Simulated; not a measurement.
# NaGa: the cost of one run

Program: an electronic-structure code. Level of theory: DFT PBE, scalar-relativistic, plane waves, PAW. These are calculated values, not measurements.

**1. The system as given**

Symmetry: Pm-3m, No. 221, cubic system. The conventional cell has a = 3.711 Å, b = 3.711 Å, c = 3.711 Å, α = 90.00°, β = 90.00°, γ = 90.00°. Around Na (site symmetry m-3m) lie 8 Ga at 3.21 Å. Around Ga (site symmetry m-3m) lie 8 Na at 3.21 Å.

Coordinates:

```xyz
2
Lattice="3.7109 0.0000 0.0000 0.0000 3.7109 0.0000 0.0000 0.0000 3.7109" Properties=species:S:1:pos:R:3 pbc="T T T"
Na    0.0000    0.0000    0.0000
Ga    1.8555    1.8555    1.8555
```

This is candidate A: caesium chloride type (Pm-3m, No. 221).

(A quick probe on a coarse mesh, which set the mesh and smearing, is not shown.)

**3. The relaxation (candidate A)**

File input.yaml:

```yaml
crystal:
  lattice:
    - [3.7109490268, 0.0, 0.0]
    - [0.0, 3.7109490268, 0.0]
    - [0.0, 0.0, 3.7109490268]
  atoms:
    - { symbol: Na, position: [0.0, 0.0, 0.0] }
    - { symbol: Ga, position: [0.5, 0.5, 0.5] }
basis:
  ecutwfc: 420
kpoints:
  mp_grid: { grid: [16, 16, 16] }
hamiltonian:
  xc: pbe
scf:
  occupations: { method: gaussian, width: 0.1 }
output:
  forces: true
  stress: true
  eigenvalues: true
  write_density: true
  write_potential: true
  elf: true
  volumetric_format: npy
relax:
  adjacent_minimum: "off"
  f_tol: 0.01
  max_steps: 80
  cell: { stress_tol: 0.05 }
```

Run with:

```console
$ dft run input.yaml --threads 1 --pin off --max-ram 2560MiB --backend cpu --events-out ev --progress --plain --runs-dir out
```

**Question.** How long does this run take on 1 thread of Arm Neoverse V2, shared host, and how much memory does it need?

About 30 s, with a peak of 0.41 GiB.
